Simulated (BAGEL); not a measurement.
# GeBrCl (SMILES [Cl][Ge][Br]): PBE0/def2-SVPD (density fitting with qzvpp-jkfit)

Aim: the energy change on altering one bond length of GeBrCl at PBE0/def2-SVPD (density fitting with qzvpp-jkfit), from 2 runs. 

The results are computed with BAGEL 1.2.2.

### Step 1. The molecule

The species is GeBrCl (3 atoms), meant as a singlet with charge 0. As SMILES, `[Cl][Ge][Br]`. The coordinates come from a PBE0-D4/def2-TZVP relaxation.

Bond lengths: Cl1–Ge2 2.181 Å, Ge2–Br3 2.342 Å. Angles: Cl1–Ge2–Br3 100.5°.

### Step 2. The energy at PBE0/def2-SVPD (density fitting with qzvpp-jkfit)

The input, dft.json:

```json
{ "bagel": [

{
  "title": "molecule",
  "basis": "def2-svpd.json",
  "df_basis": "qzvpp-jkfit",
  "angstrom": "true",
  "geometry": [
    { "atom": "Cl", "xyz": [    0.416900,    1.650900,    0.399000 ] },
    { "atom": "Ge", "xyz": [   -0.850800,    0.093400,   -0.452200 ] },
    { "atom": "Br", "xyz": [    0.423000,   -1.809000,    0.040000 ] }
  ]
},
{
  "title": "ks",
  "xc_func": "pbe0"
},
{
  "title": "print",
  "file": "orbitals.molden",
  "orbitals": "true"
}

]}
```

The basis set def2-SVPD is read from a file made from the Basis Set Exchange's data (not shown).

The run is started by

```sh
$ BAGEL_NUM_THREADS=1 BAGEL dft.json > dft.out
```

The program printed:

```text
* using 1 threads per process

  ===============================================================
  ===============================================================

  *** Geometry ***

  { "atom" : "Cl", "xyz" : [      0.787827,      3.119749,      0.754001 ] },
  { "atom" : "Ge", "xyz" : [     -1.607779,      0.176500,     -0.854534 ] },
  { "atom" : "Br", "xyz" : [      0.799354,     -3.418515,      0.075589 ] },

  Number of auxiliary basis functions:      660

  Since a DF basis is specified, we compute 2- and 3-index integrals:
    o Being stored without compression. Storage requirement is 0.059 GB

  Number of basis functions:      106
  Number of electrons      :       84

    * METHOD: MOLECULE                             0.54

  *** Kohn-Sham DFT ***

    * Removing 4121 points whose weight is below 1.00e-10
    * Grid points: 40597

  === Nuclear Repulsion ===
   475.5870900457

       - DIIS with orbital gradients will be used.

  === KS iteration (pbe0 / def2-svpd.json) ===
      0      -5008.00872629          0.12916087           0.53
      1      -4544.16662470          0.20256453           0.50
      2      -4808.70833965          0.12060060           0.50
      3      -5022.10456719          0.12924207           0.52
      4      -5100.53357464          0.08472543           0.52
      5      -5076.69411986          0.14601970           0.52
      6      -5075.26118568          0.14879995           0.51
      7      -5105.82586406          0.08390706           0.50
      8      -5096.32007108          0.11256465           0.51
      9      -5109.68878421          0.02317349           0.50
     10      -5109.38465224          0.02705624           0.50
     11      -5110.00743044          0.00563880           0.49
     12      -5110.02007294          0.00331296           0.49
     13      -5110.02986414          0.00096855           0.51
     14      -5110.03053027          0.00016077           0.50
     15      -5110.03054709          0.00002523           0.50
     16      -5110.03054737          0.00001564           0.49
     17      -5110.03054761          0.00000274           0.48
     18      -5110.03054762          0.00000162           0.50
     19      -5110.03054762          0.00000047           0.49
     20      -5110.03054762          0.00000015           0.49
     21      -5110.03054762          0.00000006           0.50
     22      -5110.03054762          0.00000002           0.51
     23      -5110.03054762          0.00000001           0.50
    * SCF iteration converged.

    * Permanent dipole moment:
           (    0.659167,    -0.037161,     0.353900) a.u.

    * METHOD: KS                                  12.24

    * METHOD: PRINT                                0.03

  ===============================================================
```

It took 13 s on 1 thread of Arm Neoverse V1, shared host; peak memory 0.34 GiB.

### Step 3. The distorted shape at the same level

The input, input.json:

```json
{ "bagel" : [

{
  "title" : "molecule",
  "basis" : "def2-svpd.json",
  "df_basis" : "qzvpp-jkfit",
  "angstrom" : true,
  "geometry" : [
    { "atom" : "Cl", "xyz" : [    0.034771,    2.221604,    0.251344 ] },
    { "atom" : "Ge", "xyz" : [   -1.232929,    0.664104,   -0.599856 ] },
    { "atom" : "Br", "xyz" : [    0.423000,   -1.809000,    0.040000 ] }
  ]
},
{
  "title" : "ks",
  "xc_func" : "pbe0",
  "charge" : 0
},
{
  "title" : "print",
  "file" : "orbitals.molden",
  "orbitals" : true
}

]}
```

The basis set def2-SVPD is read from a file made from the Basis Set Exchange's data (not shown).

The run is started by

```sh
$ BAGEL_NUM_THREADS=1 BAGEL input.json > input.out
```

The program printed:

```text
* using 1 threads per process

  ===============================================================
  ===============================================================

  *** Geometry ***

  { "atom" : "Cl", "xyz" : [      0.065708,      4.198223,      0.474971 ] },
  { "atom" : "Ge", "xyz" : [     -2.329898,      1.254975,     -1.133564 ] },
  { "atom" : "Br", "xyz" : [      0.799354,     -3.418515,      0.075589 ] },

  Number of auxiliary basis functions:      660

  Since a DF basis is specified, we compute 2- and 3-index integrals:
    o Being stored without compression. Storage requirement is 0.059 GB

  Number of basis functions:      106
  Number of electrons      :       84

    * METHOD: MOLECULE                             0.52

  *** Kohn-Sham DFT ***

    * Removing 3651 points whose weight is below 1.00e-10
    * Grid points: 41067

  === Nuclear Repulsion ===
   404.3185422294

       - DIIS with orbital gradients will be used.

  === KS iteration (pbe0 / def2-svpd.json) ===
      0      -5006.55342283          0.12942748           0.53
      1      -4573.87039588          0.25993853           0.52
      2      -4797.27599969          0.09495524           0.52
      3      -4709.63467952          0.13306712           0.52
      4      -5061.36914451          0.13255906           0.51
      5      -5089.81995102          0.06570453           0.50
      6      -5102.51642682          0.07649424           0.51
      7      -5096.38674428          0.10524709           0.51
      8      -4944.88799895          0.14971525           0.51
      9      -5084.76314463          0.11651842           0.51
     10      -5102.46822761          0.07196441           0.49
     11      -5102.26781792          0.05396529           0.50
     12      -5109.34397752          0.02102853           0.52
     13      -5109.48828708          0.02421294           0.51
     14      -5109.97266349          0.00383874           0.52
     15      -5109.98625803          0.00097675           0.50
     16      -5109.98698938          0.00017304           0.52
     17      -5109.98701515          0.00004974           0.52
     18      -5109.98701558          0.00004674           0.51
     19      -5109.98701808          0.00000982           0.50
     20      -5109.98701818          0.00000173           0.48
     21      -5109.98701818          0.00000071           0.52
     22      -5109.98701818          0.00000041           0.51
     23      -5109.98701818          0.00000013           0.52
     24      -5109.98701818          0.00000003           0.51
     25      -5109.98701818          0.00000004           0.51
     26      -5109.98701818          0.00000001           0.49
    * SCF iteration converged.

    * Permanent dipole moment:
           (    1.409727,    -1.469766,     0.611278) a.u.

    * METHOD: KS                                  13.94

    * METHOD: PRINT                                0.03

  ===============================================================
```

It took 15 s on 1 thread of Arm Neoverse V1, shared host; peak memory 0.34 GiB.

### Step 4. Outcome

At PBE0/def2-SVPD (density fitting with qzvpp-jkfit):

| quantity | value |
| --- | --- |
| first shape: total energy | -5110.03055 Eh |
| first shape: dipole moment | 1.90 D |
| first shape: HOMO energy | -8.04 eV |
| first shape: LUMO energy | -3.24 eV |
| first shape: HOMO–LUMO gap | 4.80 eV |
| distorted shape: total energy | -5109.98702 Eh |
| distorted shape: dipole moment | 5.40 D |
| distorted shape: HOMO energy | -7.33 eV |
| distorted shape: LUMO energy | -4.17 eV |
| distorted shape: HOMO–LUMO gap | 3.16 eV |
| energy change with the Ge2–Br3 bond stretched from 2.342 to 3.044 Å | 1.184 eV |

In words: With the Ge2–Br3 bond stretched from 2.342 to 3.044 Å the energy rises by 1.18 eV (27 kcal/mol). The first shape isn't relaxed at this level, so the change isn't measured from a minimum.
